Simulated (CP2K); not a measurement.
# A workflow on SnH4 (SMILES [SnH4])

We compute energy and forces (PBE/DZVP-MOLOPT-SR-GTH), then energy and forces, then energy and gradient, then energy and gradient, then energy and forces, then energy and forces of SnH4. The setting varied is the mixing alpha. 

The calculation is run with CP2K 2026.2.

## Step 1: The molecule

The species is SnH4 (5 atoms), meant as a singlet with charge 0. SMILES: `[SnH4]`. Geometry: a GFN2-xTB relaxation, a rough one for these elements and not checked as a minimum.

Bond lengths: Sn1–H2 1.639 Å, Sn1–H3 1.639 Å, Sn1–H4 1.639 Å, Sn1–H5 1.638 Å. Angles: H2–Sn1–H3 109.4°, H2–Sn1–H4 109.5°, H2–Sn1–H5 109.5°, H3–Sn1–H4 109.5°, H3–Sn1–H5 109.5°, H4–Sn1–H5 109.4°.

## Step 2: Energy and gradient at PBE/DZVP-MOLOPT-SR-GTH (core potential) (run 1)

run.inp reads:

```
&global
  project_name run
  run_type ENERGY_FORCE
  print_level MEDIUM
&end global

&force_eval
  method QUICKSTEP
  &dft
    basis_set_file_name BASIS_MOLOPT
    potential_file_name GTH_POTENTIALS
    &qs
      method GPW
      eps_default 1.0E-10
    &end qs
    &mgrid
      cutoff 400
      rel_cutoff 50
      ngrids 4
    &end mgrid
    &poisson
      periodic NONE
      poisson_solver WAVELET
    &end poisson
    &scf
      scf_guess ATOMIC
      eps_scf 1.0E-06
      max_scf 150
      added_mos 5
      &diagonalization
        algorithm STANDARD
      &end diagonalization
      &mixing
        method BROYDEN_MIXING
        alpha 0.05
        nbuffer 8
      &end mixing
    &end scf
    &xc
      &xc_functional PBE
      &end xc_functional
    &end xc
    &print
      &moments
        periodic F
        reference COM
        max_moment 1
      &end moments
      &mo ON
        energies T
        occupation_numbers T
        ndigits 6
        &each
          qs_scf 0
        &end each
        add_last NUMERIC
      &end mo
      &hirshfeld OFF
      &end hirshfeld
    &end print
  &end dft
  &subsys
    &cell
      abc 9.5 9.5 9.5
      periodic NONE
    &end cell
    &coord
      Sn    -0.000070     0.000000    -0.000210
      H      0.791560    -0.820710     1.176480
      H     -1.503540     0.387910     0.523460
      H     -0.111570    -0.937060    -1.339770
      H      0.823620     1.369850    -0.359960
    &end coord
    &topology
      &center_coordinates
      &end center_coordinates
    &end topology
    &kind Sn
      basis_set DZVP-MOLOPT-SR-GTH-q4
      potential GTH-PBE-q4
    &end kind
    &kind H
      basis_set DZVP-MOLOPT-SR-GTH-q1
      potential GTH-PBE-q1
    &end kind
  &end subsys
  &print
    &forces ON
    &end forces
  &end print
&end force_eval
```

On the command line:

```bash
OMP_NUM_THREADS=1 cp2k.psmp -i run.inp -o run.out
```

Output, cut to the lines that bear on the results:

```text
CP2K| version string:                                       CP2K version 2026.2
[...]
 GLOBAL| Method name                                                        CP2K
[...]
 GLOBAL| Run type                                                   ENERGY_FORCE
[...]
 DFT| Spin restricted Kohn-Sham (RKS) calculation                            RKS
 DFT| Multiplicity                                                             1
[...]
 DFT| Charge                                                                   0
[...]
 FUNCTIONAL| PBE:
 QS| Method:                                                                 GPW
[...]
 QS| Density cutoff [a.u.]:                                                200.0
[...]
 QS| Relative density cutoff [a.u.]:                                        25.0
[...]
                             - Atoms:                                          5
[...]
                             - Spherical basis functions:                     33
[...]
 Number of electrons:                                                          8
[...]
     1 NoMix/Diag. 0.50E-01    1.6     0.77634822        -5.2049109487 -5.20E+00
[...]
    13 Broy./Diag. 0.50E-01    1.3     0.00000068        -5.7607858395 -6.22E-05
  *** SCF run converged in    13 steps ***
[...]
  Overlap energy of the core charge distribution:               0.00000608499079
  Self energy of the core charge distribution:                -13.10225396503467
  Core Hamiltonian energy:                                      3.61823785154413
  Hartree energy:                                               6.13648155200704
  Exchange-correlation energy:                                 -2.41325736301427
  Total energy:                                                -5.76078583950698
[...]
                     Mulliken Population Analysis
 #  Atom  Element  Kind  Atomic population                           Net charge
       1     Sn       1          4.260487                             -0.260487
       2     H        2          0.934877                              0.065123
       3     H        2          0.934854                              0.065146
       4     H        2          0.934873                              0.065127
       5     H        2          0.934909                              0.065091
 # Total charge                              8.000000                 -0.000000
[...]
  Dipole moment [Debye]
    X= -0.4257552E-03 Y=  0.1339734E-03 Z= -0.1067923E-02  Total=      0.0011574
 ENERGY| Total FORCE_EVAL ( QS ) energy [hartree]             -5.760767734405615
 FORCES| Atomic forces [hartree/bohr]
 FORCES|   Atom     x               y               z               |f|
 FORCES|      1 -4.22673429E-05 -3.31833202E-05  2.78650703E-05   6.05320011E-05
 FORCES|      2  9.79348677E-03 -1.01301779E-02  1.45008529E-02   2.02189916E-02
 FORCES|      3 -1.85316643E-02  4.78008157E-03  6.40516877E-03   2.01816240E-02
 FORCES|      4 -1.40402628E-03 -1.15618786E-02 -1.65012143E-02   2.01974850E-02
 FORCES|      5  1.01843002E-02  1.69447294E-02 -4.43189267E-03   2.02604417E-02
 FORCES| Sum    -1.70915415E-07 -4.28753245E-07  7.79780892E-07
 FORCES| Total atomic force                                       9.06145499E-07
[...]
```

Wall time 21 s (1 thread of AMD EPYC 9R14 (Zen 4), shared host); peak memory 1.3 GiB.

## Step 3: Energy and forces at PBE/DZVP-MOLOPT-SR-GTH (core potential) (run 2)

qs.inp reads:

```
&GLOBAL
    PROJECT_NAME qs
    RUN_TYPE ENERGY_FORCE
    PRINT_LEVEL MEDIUM
&END GLOBAL

&FORCE_EVAL
    METHOD Quickstep
    &DFT
        BASIS_SET_FILE_NAME BASIS_MOLOPT
        POTENTIAL_FILE_NAME GTH_POTENTIALS
        CHARGE 0
        MULTIPLICITY 1
        &QS
            METHOD GPW
            EPS_DEFAULT 1.0E-10
        &END QS
        &MGRID
            CUTOFF 400
            REL_CUTOFF 50
            NGRIDS 4
        &END MGRID
        &POISSON
            PERIODIC NONE
            POISSON_SOLVER WAVELET
        &END POISSON
        ! self-consistent field
        &SCF
            SCF_GUESS ATOMIC
            EPS_SCF 1.0E-06
            MAX_SCF 150
            ADDED_MOS 5
            &DIAGONALIZATION
                ALGORITHM STANDARD
            &END DIAGONALIZATION
            &MIXING
                METHOD BROYDEN_MIXING
                ALPHA 0.1
                NBUFFER 8
            &END MIXING
        &END SCF
        ! functional
        &XC
            &XC_FUNCTIONAL PBE
            &END XC_FUNCTIONAL
        &END XC
        ! extra output
        &PRINT
            &MOMENTS
                PERIODIC F
                REFERENCE COM
                MAX_MOMENT 1
            &END MOMENTS
            &MO ON
                ENERGIES T
                OCCUPATION_NUMBERS T
                NDIGITS 6
                &EACH
                    QS_SCF 0
                &END EACH
                ADD_LAST NUMERIC
            &END MO
            &HIRSHFELD OFF
            &END HIRSHFELD
        &END PRINT
    &END DFT
    ! structure
    &SUBSYS
        ! vacuum box
        &CELL
            ABC [angstrom] 9.5 9.5 9.5
            PERIODIC NONE
        &END CELL
        &COORD
            Sn    -0.000070     0.000000    -0.000210
            H      0.791560    -0.820710     1.176480
            H     -1.503540     0.387910     0.523460
            H     -0.111570    -0.937060    -1.339770
            H      0.823620     1.369850    -0.359960
        &END COORD
        &TOPOLOGY
            &CENTER_COORDINATES
            &END CENTER_COORDINATES
        &END TOPOLOGY
        &KIND Sn
            BASIS_SET DZVP-MOLOPT-SR-GTH-q4
            POTENTIAL GTH-PBE-q4
        &END KIND
        &KIND H
            BASIS_SET DZVP-MOLOPT-SR-GTH-q1
            POTENTIAL GTH-PBE-q1
        &END KIND
    &END SUBSYS
    ! extra output
    &PRINT
        &FORCES ON
        &END FORCES
    &END PRINT
&END FORCE_EVAL
```

On the command line:

```bash
OMP_NUM_THREADS=1 cp2k.psmp -i qs.inp -o qs.out
```

Output, cut to the lines that bear on the results:

```text
CP2K| version string:                                       CP2K version 2026.2
[...]
 GLOBAL| Method name                                                        CP2K
[...]
 GLOBAL| Run type                                                   ENERGY_FORCE
[...]
 DFT| Spin restricted Kohn-Sham (RKS) calculation                            RKS
 DFT| Multiplicity                                                             1
[...]
 DFT| Charge                                                                   0
[...]
 FUNCTIONAL| PBE:
 QS| Method:                                                                 GPW
[...]
 QS| Density cutoff [a.u.]:                                                200.0
[...]
 QS| Relative density cutoff [a.u.]:                                        25.0
[...]
                             - Atoms:                                          5
[...]
                             - Spherical basis functions:                     33
[...]
 Number of electrons:                                                          8
[...]
     1 NoMix/Diag. 0.10E+00    1.6     0.77634822        -5.2049109487 -5.20E+00
[...]
    14 Broy./Diag. 0.10E+00    1.3     0.00000026        -5.7607513683 -6.71E-06
  *** SCF run converged in    14 steps ***
[...]
  Overlap energy of the core charge distribution:               0.00000608499079
  Self energy of the core charge distribution:                -13.10225396503467
  Core Hamiltonian energy:                                      3.61822815705709
  Hartree energy:                                               6.13652528225487
  Exchange-correlation energy:                                 -2.41325692755051
  Total energy:                                                -5.76075136828242
[...]
                     Mulliken Population Analysis
 #  Atom  Element  Kind  Atomic population                           Net charge
       1     Sn       1          4.260499                             -0.260499
       2     H        2          0.934873                              0.065127
       3     H        2          0.934853                              0.065147
       4     H        2          0.934869                              0.065131
       5     H        2          0.934907                              0.065093
 # Total charge                              8.000000                 -0.000000
[...]
 ENERGY| Total FORCE_EVAL ( QS ) energy [hartree]             -5.760767734537691
[...]
```

Wall time 22 s (1 thread of AMD EPYC 9R14 (Zen 4), shared host); peak memory 1.3 GiB.

Runs 3 to 4 aren't shown in full; the table further down has their settings and results.

## Step 4: Energy and gradient at PBE/DZVP-MOLOPT-SR-GTH (core potential) (run 5)

gas.inp reads:

```
&global
 project_name gas
 run_type ENERGY_FORCE
 print_level MEDIUM
&end

&force_eval
 method QUICKSTEP
 &dft
  basis_set_file_name BASIS_MOLOPT
  potential_file_name GTH_POTENTIALS
  ! Quickstep
  &qs
   method GPW
   eps_default 1.0E-10
  &end
  &mgrid
   cutoff 400
   rel_cutoff 50
   ngrids 4
  &end
  ! no periodic images
  &poisson
   periodic NONE
   poisson_solver WAVELET
  &end
  &scf
   scf_guess ATOMIC
   eps_scf 1.0E-06
   max_scf 150
   added_mos 5
   &diagonalization
    algorithm STANDARD
   &end
   &mixing
    method BROYDEN_MIXING
    alpha 0.7
    nbuffer 8
   &end
  &end
  &xc
   &xc_functional PBE
   &end
  &end
  ! extra output
  &print
   &moments
    periodic F
    reference COM
    max_moment 1
   &end
   &mo ON
    energies T
    occupation_numbers T
    ndigits 6
    &each
     qs_scf 0
    &end
    add_last NUMERIC
   &end
   &hirshfeld OFF
   &end
  &end
 &end
 &subsys
  ! box in angstrom
  &cell
   abc 9.5 9.5 9.5
   periodic NONE
  &end
  &coord
   Sn    -0.000070     0.000000    -0.000210
   H      0.791560    -0.820710     1.176480
   H     -1.503540     0.387910     0.523460
   H     -0.111570    -0.937060    -1.339770
   H      0.823620     1.369850    -0.359960
  &end
  &topology
   &center_coordinates
   &end
  &end
  &kind Sn
   basis_set DZVP-MOLOPT-SR-GTH-q4
   potential GTH-PBE-q4
  &end
  &kind H
   basis_set DZVP-MOLOPT-SR-GTH-q1
   potential GTH-PBE-q1
  &end
 &end
 &print
  &forces ON
  &end
 &end
&end
```

On the command line:

```bash
OMP_NUM_THREADS=1 cp2k.psmp gas.inp > gas.out
```

Output, cut to the lines that bear on the results:

```text
CP2K| version string:                                       CP2K version 2026.2
[...]
 GLOBAL| Method name                                                        CP2K
[...]
 GLOBAL| Run type                                                   ENERGY_FORCE
[...]
 DFT| Spin restricted Kohn-Sham (RKS) calculation                            RKS
 DFT| Multiplicity                                                             1
[...]
 DFT| Charge                                                                   0
[...]
 FUNCTIONAL| PBE:
 QS| Method:                                                                 GPW
[...]
 QS| Density cutoff [a.u.]:                                                200.0
[...]
 QS| Relative density cutoff [a.u.]:                                        25.0
[...]
                             - Atoms:                                          5
[...]
                             - Spherical basis functions:                     33
[...]
 Number of electrons:                                                          8
[...]
     1 NoMix/Diag. 0.70E+00    1.5     0.77634822        -5.2049109487 -5.20E+00
[...]
    11 Broy./Diag. 0.70E+00    1.4     0.00000016        -5.7607672207 -4.42E-06
  *** SCF run converged in    11 steps ***
[...]
  Overlap energy of the core charge distribution:               0.00000608499079
  Self energy of the core charge distribution:                -13.10225396503467
  Core Hamiltonian energy:                                      3.61822552440264
  Hartree energy:                                               6.13651300870972
  Exchange-correlation energy:                                 -2.41325787379912
  Total energy:                                                -5.76076722073064
[...]
                     Mulliken Population Analysis
 #  Atom  Element  Kind  Atomic population                           Net charge
       1     Sn       1          4.260500                             -0.260500
       2     H        2          0.934871                              0.065129
       3     H        2          0.934853                              0.065147
       4     H        2          0.934870                              0.065130
       5     H        2          0.934906                              0.065094
 # Total charge                              8.000000                  0.000000
[...]
 ENERGY| Total FORCE_EVAL ( QS ) energy [hartree]             -5.760767734544248
[...]
```

It took 18 s on 1 thread of AMD EPYC 9R14 (Zen 4), shared host; peak memory 1.3 GiB.

## Step 5: Energy and gradient at PBE/DZVP-MOLOPT-SR-GTH (core potential) (run 6)

run.inp reads:

```
&GLOBAL
    PROJECT_NAME run
    RUN_TYPE ENERGY_FORCE
    PRINT_LEVEL MEDIUM
&END GLOBAL
&FORCE_EVAL
    METHOD QS
    &DFT
        BASIS_SET_FILE_NAME BASIS_MOLOPT
        POTENTIAL_FILE_NAME GTH_POTENTIALS
        &QS
            METHOD GPW
            EPS_DEFAULT 1.0E-10
        &END QS
        &MGRID
            CUTOFF 400
            REL_CUTOFF 50
            NGRIDS 4
        &END MGRID
        &POISSON
            PERIODIC NONE
            POISSON_SOLVER WAVELET
        &END POISSON
        &SCF
            SCF_GUESS ATOMIC
            EPS_SCF 1.0E-06
            MAX_SCF 150
            ADDED_MOS 5
            &DIAGONALIZATION
                ALGORITHM STANDARD
            &END DIAGONALIZATION
            &MIXING
                METHOD BROYDEN_MIXING
                ALPHA 1
                NBUFFER 8
            &END MIXING
        &END SCF
        ! functional
        &XC
            &XC_FUNCTIONAL PBE
            &END XC_FUNCTIONAL
        &END XC
        ! extra output
        &PRINT
            &MOMENTS
                PERIODIC F
                REFERENCE COM
                MAX_MOMENT 1
            &END MOMENTS
            &MO ON
                ENERGIES T
                OCCUPATION_NUMBERS T
                NDIGITS 6
                &EACH
                    QS_SCF 0
                &END EACH
                ADD_LAST NUMERIC
            &END MO
            &HIRSHFELD OFF
            &END HIRSHFELD
        &END PRINT
    &END DFT
    &SUBSYS
        &CELL
            ABC 9.5 9.5 9.5
            PERIODIC NONE
        &END CELL
        &COORD
            Sn    -0.000070     0.000000    -0.000210
            H      0.791560    -0.820710     1.176480
            H     -1.503540     0.387910     0.523460
            H     -0.111570    -0.937060    -1.339770
            H      0.823620     1.369850    -0.359960
        &END COORD
        &TOPOLOGY
            &CENTER_COORDINATES
            &END CENTER_COORDINATES
        &END TOPOLOGY
        &KIND Sn
            BASIS_SET DZVP-MOLOPT-SR-GTH-q4
            POTENTIAL GTH-PBE-q4
        &END KIND
        &KIND H
            BASIS_SET DZVP-MOLOPT-SR-GTH-q1
            POTENTIAL GTH-PBE-q1
        &END KIND
    &END SUBSYS
    ! extra output
    &PRINT
        &FORCES ON
        &END FORCES
    &END PRINT
&END FORCE_EVAL
```

On the command line:

```bash
OMP_NUM_THREADS=1 cp2k.psmp run.inp > run.out
```

Output, cut to the lines that bear on the results:

```text
CP2K| version string:                                       CP2K version 2026.2
[...]
 GLOBAL| Method name                                                        CP2K
[...]
 GLOBAL| Run type                                                   ENERGY_FORCE
[...]
 DFT| Spin restricted Kohn-Sham (RKS) calculation                            RKS
 DFT| Multiplicity                                                             1
[...]
 DFT| Charge                                                                   0
[...]
 FUNCTIONAL| PBE:
 QS| Method:                                                                 GPW
[...]
 QS| Density cutoff [a.u.]:                                                200.0
[...]
 QS| Relative density cutoff [a.u.]:                                        25.0
[...]
                             - Atoms:                                          5
[...]
                             - Spherical basis functions:                     33
[...]
 Number of electrons:                                                          8
[...]
     1 NoMix/Diag. 0.10E+01    1.8     0.77634822        -5.2049109487 -5.20E+00
[...]
    11 Broy./Diag. 0.10E+01    1.4     0.00000042        -5.7607675271 -2.85E-07
  *** SCF run converged in    11 steps ***
[...]
  Overlap energy of the core charge distribution:               0.00000608499079
  Self energy of the core charge distribution:                -13.10225396503467
  Core Hamiltonian energy:                                      3.61822516957250
  Hartree energy:                                               6.13651321235085
  Exchange-correlation energy:                                 -2.41325802896156
  Total energy:                                                -5.76076752708209
[...]
                     Mulliken Population Analysis
 #  Atom  Element  Kind  Atomic population                           Net charge
       1     Sn       1          4.260501                             -0.260501
       2     H        2          0.934871                              0.065129
       3     H        2          0.934853                              0.065147
       4     H        2          0.934870                              0.065130
       5     H        2          0.934906                              0.065094
 # Total charge                              8.000000                 -0.000000
[...]
 ENERGY| Total FORCE_EVAL ( QS ) energy [hartree]             -5.760767734544279
[...]
```

It took 19 s on 1 thread of AMD EPYC 9R14 (Zen 4), shared host; peak memory 1.3 GiB.

## Step 6: The series

```csv
run,mixing alpha,energy (Eh),dipole moment (D),HOMO energy (eV),LUMO energy (eV),wall time
1,0.05,-5.760768,0.00,-7.93,0.67,21 s
2,0.1,-5.760768,0.00,-7.93,0.67,22 s
3,0.2,-5.760768,0.00,-7.93,0.67,22 s
4,0.4,-5.760768,0.00,-7.93,0.67,20 s
5,0.7,-5.760768,0.00,-7.93,0.67,18 s
6,1,-5.760768,0.00,-7.93,0.67,19 s
```

## Step 7: Results

| quantity | value |
| --- | --- |
| run 6, PBE/DZVP-MOLOPT-SR-GTH: total energy | -5.76077 Eh |
| run 6, PBE/DZVP-MOLOPT-SR-GTH: dipole moment | 0.00 D |
| run 6, PBE/DZVP-MOLOPT-SR-GTH: HOMO energy | -7.93 eV |
| run 6, PBE/DZVP-MOLOPT-SR-GTH: LUMO energy | 0.67 eV |
| run 6, PBE/DZVP-MOLOPT-SR-GTH: HOMO–LUMO gap | 8.60 eV |
| run 6, PBE/DZVP-MOLOPT-SR-GTH: largest force on an atom | 1.042 eV/Å |

What this shows: Of the runs within 0.1 mEh of the first, run 5 is fastest: 18 s against 21 s. All runs together took 2 min, the longest 22 s.
